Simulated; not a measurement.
# Mg5Zn: which structure is lowest

Which of 2 starting structures gives the lowest energy for Mg5Zn? Each is relaxed alike.

Program: an electronic-structure code. Level of theory: DFT PBE, scalar-relativistic, plane waves, PAW. These are calculated values, not measurements.

2 further runs of the same task are left out: 2 that didn't finish.

## Step 1: Starting point

Symmetry: P6/mmm, No. 191, hexagonal system. Conventional cell: a = 5.694 Å, b = 5.694 Å, c = 4.573 Å, α = 90.00°, β = 90.00°, γ = 120.00°. Mg (site symmetry -6m2) has 6 Mg at 2.82 Å as nearest neighbours. Mg (site symmetry mmm) is surrounded by 8 Mg at 2.82 to 2.85 Å. Around Zn (site symmetry 6/mmm) lie 18 Mg at 3.29 to 3.65 Å.

As a file:

```xyz
6
Lattice="5.6935 0.0000 0.0000 -2.8468 4.9307 0.0000 0.0000 0.0000 4.5727" Properties=species:S:1:pos:R:3 pbc="T T T"
Mg    0.0000    3.2872    0.0000
Mg    2.8468    1.6436    0.0000
Mg    2.8468    0.0000    2.2864
Mg    1.4234    2.4654    2.2864
Mg   -1.4234    2.4654    2.2864
Zn    0.0000    0.0000    0.0000
```

This is candidate A: CaCu5 type (P6/mmm, No. 191).

## Step 2: A first look at the start (candidate A)

The input, input.yaml:

```yaml
crystal:
  lattice:
    - [5.6935181944, 0.0, 0.0]
    - [-2.8467590972, 4.9307313932, 0.0]
    - [0.0, 0.0, 4.5727468963]
  atoms:
    - { symbol: Mg, position: [0.3333333333, 0.6666666667, 0.0] }
    - { symbol: Mg, position: [0.6666666667, 0.3333333333, 0.0] }
    - { symbol: Mg, position: [0.5, 0.0, 0.5] }
    - { symbol: Mg, position: [0.5, 0.5, 0.5] }
    - { symbol: Mg, position: [0.0, 0.5, 0.5] }
    - { symbol: Zn, position: [0.0, 0.0, 0.0] }
basis:
  ecutwfc: 420
kpoints:
  mp_grid: { grid: [6, 6, 4] }
hamiltonian:
  xc: pbe
scf:
  occupations: { method: gaussian, width: 0.1 }
  lower_state_search: "off"
output:
  forces: true
  stress: true
  eigenvalues: true
```

Command:

```
$ dft run input.yaml --threads 1 --pin off --max-ram 2560MiB --backend cpu --events-out ev --progress --plain --runs-dir out
```

Standard output, cut to the lines that bear on the results:

```text
[...]
SCF converged after 6 iterations
Free energy (F): -12935.904238 eV
[...]
E sigma→0 (E₀):  -12935.898437 eV
Entropy (-TS):   -0.011601 eV (-1.934 meV/atom)
Fermi energy:    6.211755 eV
[...]
--- Forces (eV/Å), atoms counted from 1 ---
  atom   1  Mg    -0.00000000    -0.00000000     0.00000000
  atom   2  Mg     0.00000000     0.00000000    -0.00000000
  atom   3  Mg    -0.00000000     0.00000000    -0.00000000
  atom   4  Mg     0.00000000     0.00000000    -0.00000000
  atom   5  Mg     0.00000000     0.00000000     0.00000000
  atom   6  Zn     0.00000000    -0.00000000     0.00000000
[...]
--- Stress (GPa, compression-positive) ---
        4.061079      -0.000000      -0.000000
        0.000000       4.061079       0.000000
       -0.000000       0.000000      11.655948
  P = ⅓ Tr σ = 6.5927 GPa (65.927 kbar)
--- Band table (eV; the first three rows and the last of 21) ---
[...]
```

Run time: 5.1 s. Hardware: 1 thread of Arm Neoverse V1, shared host; peak memory 0.38 GiB.

The probe gives pressure 6.6 GPa, largest force 0.00 eV/Å, gap on this mesh none (metal). Stress or forces are large, so a loose relaxation on a coarse mesh comes first.

## Step 3: Coarse relaxation (candidate A)

input.yaml, as its differences from that of step 2:

```diff
@@ -25 +25,6 @@
   eigenvalues: true
+relax:
+  adjacent_minimum: "off"
+  f_tol: 0.04
+  max_steps: 70
+  cell: { stress_tol: 0.4 }
```

Command:

```
$ dft run input.yaml --threads 1 --pin off --max-ram 2560MiB --backend cpu --events-out ev --progress --plain --runs-dir out
```

Standard output:

```text
Warning: RAYON_NUM_THREADS=1 ignored (pool sized by the plan → 1); use --threads N
Engine: dft, aarch64-unknown-linux-gnu
Pseudopotentials: kind: paw
Pseudopotential: Mg, paw, valence charge 10, recommended cutoff 420 eV (normal), Mg.paw
Pseudopotential: Zn, paw, valence charge 12, recommended cutoff 420 eV (normal), Zn.paw
Functional definition: PBE
  parameter kappa = 0.804
  parameter beta = 0.06672455060314922
  exchange = pbe_x(kappa = kappa, mu = beta*pi^2/3)
  correlation = pbe_c(beta = beta)
Crystal: 6 atoms, lattice volume = 128.372 Å³
Basis set: ecut = 420 eV, 2535 PW (Γ), exchange–correlation on 80×80×64 points (8 copies of the dense FFT grid, shifted against one another)
Bands: 38, of which v1, the nominal top of the filled ones, is band 31 counted from 1 (30 counted from 0)
Symmetry: 24 space group operations
Space group: P6/mmm (ITA 191), of the structure as read, at distance tolerance 5.0e-5 Å
k-points: 21 of 144
Non-local potential: Mg, projectors of the file, l = 0: 3, l = 1: 2, l = 2: 1
Non-local potential: Zn, projectors of the file, l = 0: 2, l = 1: 2, l = 2: 3, l = 3: 1
PAW form: soft (Blöchl's): semilocal exchange-correlation on the pseudo side does not see the compensation charge
PAW one-centre angular grid: Mg, 110 points (default); XC on 64 Gauss nodes
PAW one-centre angular grid: Zn, 590 points (default); XC on 64 Gauss nodes
Initial density: superposition of atomic densities (neutral atoms: chi_scale 0, normalization atom), corrected by the library's trained network
Initial wavefunctions: pseudopotential atomic-orbital guess
Functional: x = pbe(κ = 0.804, μ = 0.2195149727645171), c = pbe(β = 0.06672455060314922)
SCF iter   1: F=—  HF=-12935.904644 eV  |F-HF|=—  |Δ(HF+E_count)|=         —  Δρ=1.19e-3  dr2=3.74e-3  ethr=1.77e-3  ⟨swp⟩=8.9  Hψ=3902  notcnv=0
preconditioner: auto → Resta (q_TF=auto, 2.417 Å⁻¹)  ε∞=5.4  [insulator: Δε(μ)=0.140 eV  Ē_g=7.299 eV  σ=0.100 eV  W_gap=0.60  n_scr=26 (ndim 8)  ℏωp=15.4 eV  f_vac=0.000  D(μ)=2.32/eV (n_scr^D=8)  ε∞_Penn≈5.4]
SCF iter   2: F=—  HF=-12935.904251 eV  |F-HF|=—  |Δ(HF+E_count)|=   3.94e-4  Δρ=8.59e-4  dr2=1.02e-3  ethr=6.04e-6  ⟨swp⟩=2.0  Hψ=1170  notcnv=0  defer=1
SCF iter   3: F=—  HF=-12935.904344 eV  |F-HF|=—  |Δ(HF+E_count)|=   9.30e-5  Δρ=5.33e-4  dr2=3.59e-4  ethr=1.65e-6  ⟨swp⟩=2.0  Hψ=987  notcnv=0  defer=2
SCF iter   4: F=—  HF=-12935.904190 eV  |F-HF|=—  |Δ(HF+E_count)|=   1.54e-4  Δρ=9.89e-5  dr2=1.79e-5  ethr=5.79e-7  ⟨swp⟩=2.0  Hψ=990  notcnv=0  defer=1
SCF iter   5: F=—  HF=-12935.904238 eV  |F-HF|=—  |Δ(HF+E_count)|=   4.81e-5  Δρ=1.60e-5  dr2=7.66e-7  ethr=2.89e-8  ⟨swp⟩=2.0  Hψ=917  notcnv=0  defer=1
SCF iter   6: F=-12935.904238 eV  HF=-12935.904238 eV  |F-HF|=1.29e-9  |Δ(HF+E_count)|=   8.72e-8  Δρ=5.41e-6  dr2=6.36e-8  ethr=1.61e-10  ⟨swp⟩=9.2  Hψ=3455  notcnv=0
SCF 1 converged in 6 iterations: F = -12935.904238 eV  dr2 = 6.36e-8
relax step   1: F+E_penalty+E_count = -12935.90423766 eV  Δ(F+E_penalty+E_count) = +0.000e0 eV  max|allowed force component| = 6.553e-18 eV/Å  Δτ_max = 0.0000 Å  P = +6.593 GPa  Ω = 128.372 Å³  (6 SCF iters, dr2 threshold 1.00e-7 eV, accepted)
Crystal: 6 atoms, lattice volume = 138.362 Å³
Basis set: ecut = 420 eV, 2705 PW (Γ), exchange–correlation on 80×80×64 points (8 copies of the dense FFT grid, shifted against one another)
Initial density: handed on by an earlier stage of this run
Initial wavefunctions: those handed on with the density
iter 1 solved again at ethr=7.32e-5 eV; its pass at ethr=3.10e-3 eV (dr2=4.54e-2 eV) is discarded
SCF iter   1: F=—  HF=-12936.320608 eV  |F-HF|=—  |Δ(HF+E_count)|=         —  Δρ=3.14e-3  dr2=4.65e-2  ethr=7.32e-5  ⟨swp⟩=2.0  Hψ=3968  notcnv=0
preconditioner: auto → Kerker (q_TF=auto, 2.387 Å⁻¹)  [metal: Δε(μ)=0.044 eV  Ē_g=7.197 eV  σ=0.100 eV  W_gap=0.23  n_scr=26 (ndim 8)  ℏωp=14.8 eV  f_vac=0.000  D(μ)=2.91/eV (n_scr^D=20)]
SCF iter   2: F=—  HF=-12936.311147 eV  |F-HF|=—  |Δ(HF+E_count)|=   9.46e-3  Δρ=1.89e-3  dr2=1.62e-2  ethr=7.32e-5  ⟨swp⟩=2.0  Hψ=951  notcnv=0
SCF iter   3: F=—  HF=-12936.307548 eV  |F-HF|=—  |Δ(HF+E_count)|=   3.60e-3  Δρ=1.58e-3  dr2=6.56e-3  ethr=2.61e-5  ⟨swp⟩=2.0  Hψ=1032  notcnv=0
SCF iter   4: F=—  HF=-12936.305396 eV  |F-HF|=—  |Δ(HF+E_count)|=   2.15e-3  Δρ=2.27e-4  dr2=1.18e-4  ethr=1.06e-5  ⟨swp⟩=2.0  Hψ=1046  notcnv=0
SCF iter   5: F=—  HF=-12936.305542 eV  |F-HF|=—  |Δ(HF+E_count)|=   1.47e-4  Δρ=9.33e-5  dr2=2.19e-5  ethr=1.90e-7  ⟨swp⟩=2.0  Hψ=1123  notcnv=0
SCF iter   6: F=—  HF=-12936.305537 eV  |F-HF|=—  |Δ(HF+E_count)|=   5.46e-6  Δρ=3.59e-5  dr2=2.42e-6  ethr=3.53e-8  ⟨swp⟩=2.0  Hψ=1089  notcnv=0
SCF iter   7: F=-12936.305537 eV  HF=-12936.305537 eV  |F-HF|=1.31e-7  |Δ(HF+E_count)|=   4.70e-7  Δρ=1.45e-5  dr2=3.61e-7  ethr=9.68e-10  ⟨swp⟩=8.8  Hψ=3914  notcnv=0
SCF 2 converged in 7 iterations: F = -12936.305537 eV  dr2 = 3.61e-7
relax step   2: F+E_penalty+E_count = -12936.30553731 eV  Δ(F+E_penalty+E_count) = -4.013e-1 eV  max|allowed force component| = 1.807e-18 eV/Å  Δτ_max = 0.0000 Å  P = +2.954 GPa  Ω = 138.362 Å³  energy of the carried Pulay correction = -7.653e-4 eV  (7 SCF iters, dr2 threshold 6.00e-7 eV, accepted)
Crystal: 6 atoms, lattice volume = 146.470 Å³
Basis set: ecut = 420 eV, 2861 PW (Γ), exchange–correlation on 80×80×64 points (8 copies of the dense FFT grid, shifted against one another)
iter 1 solved again at ethr=2.92e-5 eV; its pass at ethr=3.10e-3 eV (dr2=1.81e-2 eV) is discarded
SCF iter   1: F=—  HF=-12936.473459 eV  |F-HF|=—  |Δ(HF+E_count)|=         —  Δρ=1.96e-3  dr2=1.85e-2  ethr=2.92e-5  ⟨swp⟩=2.0  Hψ=4382  notcnv=0
preconditioner: auto → Kerker (q_TF=auto, 2.364 Å⁻¹)  [metal: Δε(μ)=0.025 eV  Ē_g=7.008 eV  σ=0.100 eV  W_gap=0.14  n_scr=26 (ndim 8)  ℏωp=14.4 eV  f_vac=0.000  D(μ)=3.04/eV (n_scr^D=20)]
SCF iter   2: F=—  HF=-12936.469620 eV  |F-HF|=—  |Δ(HF+E_count)|=   3.84e-3  Δρ=1.13e-3  dr2=6.73e-3  ethr=2.92e-5  ⟨swp⟩=2.0  Hψ=942  notcnv=0
SCF iter   3: F=—  HF=-12936.468155 eV  |F-HF|=—  |Δ(HF+E_count)|=   1.47e-3  Δρ=1.04e-3  dr2=2.61e-3  ethr=1.08e-5  ⟨swp⟩=2.0  Hψ=1010  notcnv=0
SCF iter   4: F=—  HF=-12936.467268 eV  |F-HF|=—  |Δ(HF+E_count)|=   8.86e-4  Δρ=1.70e-4  dr2=9.87e-5  ethr=4.21e-6  ⟨swp⟩=2.0  Hψ=1050  notcnv=0
SCF iter   5: F=—  HF=-12936.467370 eV  |F-HF|=—  |Δ(HF+E_count)|=   1.01e-4  Δρ=6.09e-5  dr2=1.59e-5  ethr=1.59e-7  ⟨swp⟩=2.2  Hψ=1373  notcnv=0
SCF iter   6: F=—  HF=-12936.467366 eV  |F-HF|=—  |Δ(HF+E_count)|=   3.69e-6  Δρ=2.78e-5  dr2=2.34e-6  ethr=2.57e-8  ⟨swp⟩=2.0  Hψ=993  notcnv=0
SCF iter   7: F=-12936.467366 eV  HF=-12936.467366 eV  |F-HF|=6.93e-8  |Δ(HF+E_count)|=   2.22e-7  Δρ=1.12e-5  dr2=2.90e-7  ethr=9.68e-10  ⟨swp⟩=8.0  Hψ=3888  notcnv=0
SCF 3 converged in 7 iterations: F = -12936.467366 eV  dr2 = 2.90e-7
relax step   3: F+E_penalty+E_count = -12936.46736607 eV  Δ(F+E_penalty+E_count) = -1.618e-1 eV  max|allowed force component| = 3.701e-17 eV/Å  Δτ_max = 0.0000 Å  P = +0.636 GPa  Ω = 146.470 Å³  energy of the carried Pulay correction = -1.343e-3 eV  (7 SCF iters, dr2 threshold 6.00e-7 eV, accepted)
Crystal: 6 atoms, lattice volume = 149.058 Å³
Basis set: ecut = 420 eV, 2909 PW (Γ), exchange–correlation on 80×80×64 points (8 copies of the dense FFT grid, shifted against one another)
iter 1 solved again at ethr=4.72e-6 eV; its pass at ethr=3.10e-3 eV (dr2=2.93e-3 eV) is discarded
SCF iter   1: F=—  HF=-12936.504822 eV  |F-HF|=—  |Δ(HF+E_count)|=         —  Δρ=8.37e-4  dr2=2.95e-3  ethr=4.72e-6  ⟨swp⟩=2.0  Hψ=4642  notcnv=0
preconditioner: auto → Kerker (q_TF=auto, 2.357 Å⁻¹)  [metal: Δε(μ)=0.006 eV  Ē_g=6.912 eV  σ=0.100 eV  W_gap=0.03  n_scr=26 (ndim 8)  ℏωp=14.3 eV  f_vac=0.000  D(μ)=3.00/eV (n_scr^D=20)]
SCF iter   2: F=—  HF=-12936.504273 eV  |F-HF|=—  |Δ(HF+E_count)|=   5.49e-4  Δρ=5.71e-4  dr2=1.40e-3  ethr=4.72e-6  ⟨swp⟩=1.0  Hψ=798  notcnv=0
SCF iter   3: F=—  HF=-12936.503996 eV  |F-HF|=—  |Δ(HF+E_count)|=   2.77e-4  Δρ=4.42e-4  dr2=2.33e-4  ethr=2.26e-6  ⟨swp⟩=2.0  Hψ=1028  notcnv=0
SCF iter   4: F=—  HF=-12936.503905 eV  |F-HF|=—  |Δ(HF+E_count)|=   9.05e-5  Δρ=7.35e-5  dr2=1.52e-5  ethr=3.76e-7  ⟨swp⟩=3.0  Hψ=1217  notcnv=0
SCF iter   5: F=—  HF=-12936.503897 eV  |F-HF|=—  |Δ(HF+E_count)|=   8.17e-6  Δρ=3.83e-5  dr2=4.27e-6  ethr=2.46e-8  ⟨swp⟩=2.0  Hψ=1176  notcnv=0
SCF iter   6: F=-12936.503896 eV  HF=-12936.503896 eV  |F-HF|=3.41e-8  |Δ(HF+E_count)|=   1.04e-6  Δρ=1.29e-5  dr2=5.36e-7  ethr=9.68e-10  ⟨swp⟩=4.7  Hψ=3799  notcnv=0
SCF 4 converged in 6 iterations: F = -12936.503896 eV  dr2 = 5.36e-7
relax step   4: F+E_penalty+E_count = -12936.50389606 eV  Δ(F+E_penalty+E_count) = -3.653e-2 eV  max|allowed force component| = 1.581e-17 eV/Å  Δτ_max = 0.0000 Å  P = -0.045 GPa  Ω = 149.058 Å³  energy of the carried Pulay correction = -1.515e-3 eV  (6 SCF iters, dr2 threshold 6.00e-7 eV, accepted)
Basis set: ecut = 420 eV, 2909 PW (Γ), exchange–correlation on 80×80×72 points (8 copies of the dense FFT grid, shifted against one another)
Initial wavefunctions: pseudopotential atomic-orbital guess (no wavefunctions were taken with the density)
iter 1 solved again at ethr=6.91e-8 eV; its pass at ethr=3.10e-3 eV (dr2=4.29e-5 eV) is discarded
SCF iter   1: F=—  HF=-12936.500778 eV  |F-HF|=—  |Δ(HF+E_count)|=         —  Δρ=7.61e-4  dr2=3.23e-5  ethr=6.91e-8  ⟨swp⟩=3.0  Hψ=5735  notcnv=0
preconditioner: auto → Kerker (q_TF=auto, 2.357 Å⁻¹)  [metal: Δε(μ)=0.010 eV  Ē_g=6.889 eV  σ=0.100 eV  W_gap=0.06  n_scr=26 (ndim 8)  ℏωp=14.3 eV  f_vac=0.000  D(μ)=2.97/eV (n_scr^D=20)]
SCF iter   2: F=—  HF=-12936.507077 eV  |F-HF|=—  |Δ(HF+E_count)|=   6.30e-3  Δρ=3.86e-4  dr2=6.67e-6  ethr=5.21e-8  ⟨swp⟩=2.2  Hψ=1038  notcnv=0
SCF iter   3: F=—  HF=-12936.509100 eV  |F-HF|=—  |Δ(HF+E_count)|=   2.02e-3  Δρ=8.18e-5  dr2=2.00e-6  ethr=1.08e-8  ⟨swp⟩=2.0  Hψ=1033  notcnv=0
SCF iter   4: F=—  HF=-12936.509165 eV  |F-HF|=—  |Δ(HF+E_count)|=   6.43e-5  Δρ=2.99e-5  dr2=6.61e-7  ethr=3.23e-9  ⟨swp⟩=2.0  Hψ=1006  notcnv=0
SCF iter   5: F=—  HF=-12936.509173 eV  |F-HF|=—  |Δ(HF+E_count)|=   8.87e-6  Δρ=9.77e-6  dr2=2.71e-7  ethr=1.07e-9  ⟨swp⟩=2.0  Hψ=954  notcnv=0
SCF iter   6: F=—  HF=-12936.509174 eV  |F-HF|=—  |Δ(HF+E_count)|=   5.45e-7  Δρ=3.69e-6  dr2=7.55e-8  ethr=4.37e-10  ⟨swp⟩=1.6  Hψ=833  notcnv=0
SCF iter   7: F=-12936.509174 eV  HF=-12936.509174 eV  |F-HF|=2.73e-10  |Δ(HF+E_count)|=   9.68e-9  Δρ=8.92e-7  dr2=2.50e-9  ethr=6.19e-12  ⟨swp⟩=3.5  Hψ=2744  notcnv=0
SCF 5 converged in 7 iterations: F = -12936.509174 eV  dr2 = 2.50e-9
relax step   5: F+E_penalty+E_count = -12936.50917395 eV  Δ(F+E_penalty+E_count) = -5.278e-3 eV  max|allowed force component| = 1.581e-17 eV/Å  Δτ_max = 0.0000 Å  P = +0.019 GPa  Ω = 149.058 Å³  stress off target by 3.94e-1 GPa  SCF on the basis re-selected at this cell (its energy is not comparable with the rows above)  (7 SCF iters)
basis re-selected at this cell: Δ(F+E_penalty+E_count) = -5.278e-3 eV, ΔP = +0.064 GPa vs the last step (what re-selecting the basis moved, of the pressure what is left beyond the Pulay correction that the steps carried, after the strain that the cell walked since its last selection, with what the two solves' SCF thresholds leave and, on support functions, any second-order correction that the steps lacked; it is no measure of the basis error at this ecutwfc). The dense FFT grid was sized anew with the basis: this SCF ran on 40×40×36 points, the steps before it on 40×40×32, so part of this shift can come from that change (see relax.cell in the input reference). This SCF's stress stands 3.94e-1 GPa from its target on what of the cell is left free (relax.cell.stress_tol is 4.00e-1 GPa) and its largest allowed force component is 1.58e-17 eV/Å (relax.f_tol is 4.00e-2 eV/Å): within both
SCF converged after 7 iterations
Free energy (F): -12936.509174 eV
Harris-Foulkes:  -12936.509174 eV  (|F-HF|=2.73e-10)
Internal energy: -12936.494364 eV  (E = F + TS)
E sigma→0 (E₀):  -12936.501769 eV
Entropy (-TS):   -0.014810 eV (-2.468 meV/atom)
Fermi energy:    4.925612 eV
--- Per-component energies (eV) ---
  E_band       = -1835.298158
  E_kinetic    = 502.388632
  E_local      = -10303.439512  (includes V_loc(G=0)·N_el)
  E_nonlocal   = 1091.918545
  E_hartree    = 3821.132526
  E_xc         = -276.894487
  E_vxc        = -231.900948  (∫ρ·V_xc dr)
  E_paw        = -3289.413880  (= ΣΔE_a)
  E_vpaw       = -536.530609  (= ΣTr[D̂ρ^β])
  E_aug_tail   = -0.000380  (compensation charges beyond the density's cutoff)
  E_ewald      = -4482.185808
  E_smearing   = -0.014810  (= −TS)
  E_closure    = 0.000000  (closes the sum)
  Σ components = -12936.509174   (vs F -12936.509174, Δ=0.00e0)
--- Forces (eV/Å), atoms counted from 1 ---
  atom   1  Mg     0.00000000     0.00000000     0.00000000
  atom   2  Mg     0.00000000    -0.00000000     0.00000000
  atom   3  Mg     0.00000000     0.00000000     0.00000000
  atom   4  Mg     0.00000000    -0.00000000     0.00000000
  atom   5  Mg    -0.00000000    -0.00000000     0.00000000
  atom   6  Zn     0.00000000     0.00000000     0.00000000
  max |Σ_I F_I| component: 2.54e-17 eV/Å
--- Stress (GPa, compression-positive) ---
       -0.169015       0.000000       0.000000
        0.000000      -0.169015       0.000000
        0.000000       0.000000       0.394396
  P = ⅓ Tr σ = 0.0188 GPa (0.188 kbar)
--- Band table (eV; the first three rows and the last of 21) ---
  k-point 0: bands = ["-71.0920", "-71.0910", "-71.0736", "-71.0678", "-71.0678", "-37.8601", "-37.8601", "-37.8547", "-37.8531", "-37.8531", "-37.8508", "-37.8458", "-37.8458", "-37.8364", "-37.8310", "-37.8098", "-37.8098", "-37.8042", "-37.7905", "-37.7905", "-1.8145", "-1.6981", "-1.6981", "-1.6673", "-1.6673", "-1.6224", "3.1052", "3.1644", "3.6162", "4.3495", "4.3495", "4.6004", "4.6004", "5.4129", "7.9641", "9.0444", "9.0444", "9.4572"]
  k-point 1: bands = ["-71.0919", "-71.0910", "-71.0737", "-71.0678", "-71.0678", "-37.8599", "-37.8597", "-37.8597", "-37.8544", "-37.8544", "-37.8460", "-37.8460", "-37.8455", "-37.8313", "-37.8310", "-37.8095", "-37.8085", "-37.8085", "-37.7906", "-37.7906", "-1.7190", "-1.6969", "-1.6969", "-1.6706", "-1.6706", "-1.3657", "1.3035", "3.4145", "4.4941", "4.6751", "4.6751", "4.9358", "4.9358", "6.6201", "7.1872", "7.3076", "7.3076", "7.6536"]
  k-point 2: bands = ["-71.0918", "-71.0910", "-71.0738", "-71.0678", "-71.0678", "-37.8636", "-37.8593", "-37.8593", "-37.8556", "-37.8556", "-37.8463", "-37.8463", "-37.8378", "-37.8310", "-37.8275", "-37.8173", "-37.8073", "-37.8073", "-37.7908", "-37.7908", "-1.6982", "-1.6957", "-1.6957", "-1.6737", "-1.6737", "-0.3753", "-0.3311", "3.7937", "4.9594", "5.4717", "5.4717", "5.6612", "5.7298", "5.7298", "5.8875", "5.8875", "6.2218", "6.2218"]
  k-point 20: bands = ["-71.0914", "-71.0914", "-71.0708", "-71.0708", "-71.0678", "-37.8562", "-37.8549", "-37.8512", "-37.8512", "-37.8485", "-37.8485", "-37.8456", "-37.8402", "-37.8402", "-37.8164", "-37.8164", "-37.8120", "-37.8120", "-37.8073", "-37.7953", "-1.6930", "-1.6930", "-1.6853", "-1.6853", "-1.6710", "1.2347", "1.2347", "1.3847", "1.6838", "1.6838", "2.9027", "6.8803", "7.1987", "7.1987", "7.6795", "7.6795", "8.7872", "11.5960"]
--- Relaxed structure (4 steps of the walk, 4 accepted, 1 SCFs on fresh bases) ---
  F+E_penalty+E_count = -12936.50917395 eV   max|allowed force component| = 1.581e-17 eV/Å   (the final SCF, on the basis selected at the relaxed cell)
  cell:  # Å, volume = 149.0580 Å³
    - [5.767869660030239, -3.7677338218787126e-33, 8.694770358181643e-34]
    - [-2.8839348300151193, 4.9951216513037, 6.725428277473295e-35]
    - [-1.550582193775192e-49, 4.65546759339552e-34, 5.173612849014559]
  atoms:
    - { symbol: Mg, position: [0.33333333333333326, 0.6666666666666666, -3.5097976265017375e-36] }
    - { symbol: Mg, position: [0.6666666666666667, 0.3333333333333333, -1.754898813250871e-35] }
    - { symbol: Mg, position: [0.5, -3.1261339510430895e-35, 0.5] }
    - { symbol: Mg, position: [0.5, 0.5, 0.5] }
    - { symbol: Mg, position: [-2.3300071141312772e-35, 0.5, 0.5] }
    - { symbol: Zn, position: [6.86204669567004e-36, -4.2653758247420926e-35, 2.456858338551222e-35] }
```

It took 33 s on 1 thread of Arm Neoverse V1, shared host; peak memory 0.41 GiB.

The steps of the relaxation:

| step | E - E(step 1) (eV/cell) | largest force component (eV/Å) | pressure (GPa) | volume (Å³) |
| --- | --- | --- | --- | --- |
| 1 | 0.0000 | 0.0000 | 6.59 | 128.37 |
| 2 | -0.4013 | 0.0000 | 2.95 | 138.36 |
| 3 | -0.5631 | 0.0000 | 0.64 | 146.47 |
| 4 | -0.5997 | 0.0000 | -0.04 | 149.06 |
| 5 | -0.6049 | 0.0000 | 0.02 | 149.06 |

Step 1 is the start. Step 5 repeats the geometry before it on a plane-wave basis chosen anew for that cell, so its energy need not be comparable with the rows above.

|  | before | after | change |
| --- | --- | --- | --- |
| a (Å) | 5.694 | 5.768 | +1.3 % |
| b (Å) | 5.694 | 5.768 | +1.3 % |
| c (Å) | 4.573 | 5.174 | +13.1 % |
| volume (Å³/atom) | 21.40 | 24.84 | +16.1 % |
| shortest distance (Å) | 2.816 | 2.884 | +2.4 % |
| space group (0.01 Å) | P6/mmm | P6/mmm | same |

The run keeps the 24 symmetry operations of the start, so it could not have lowered the symmetry.

(Part 1 of 4 ends here.)
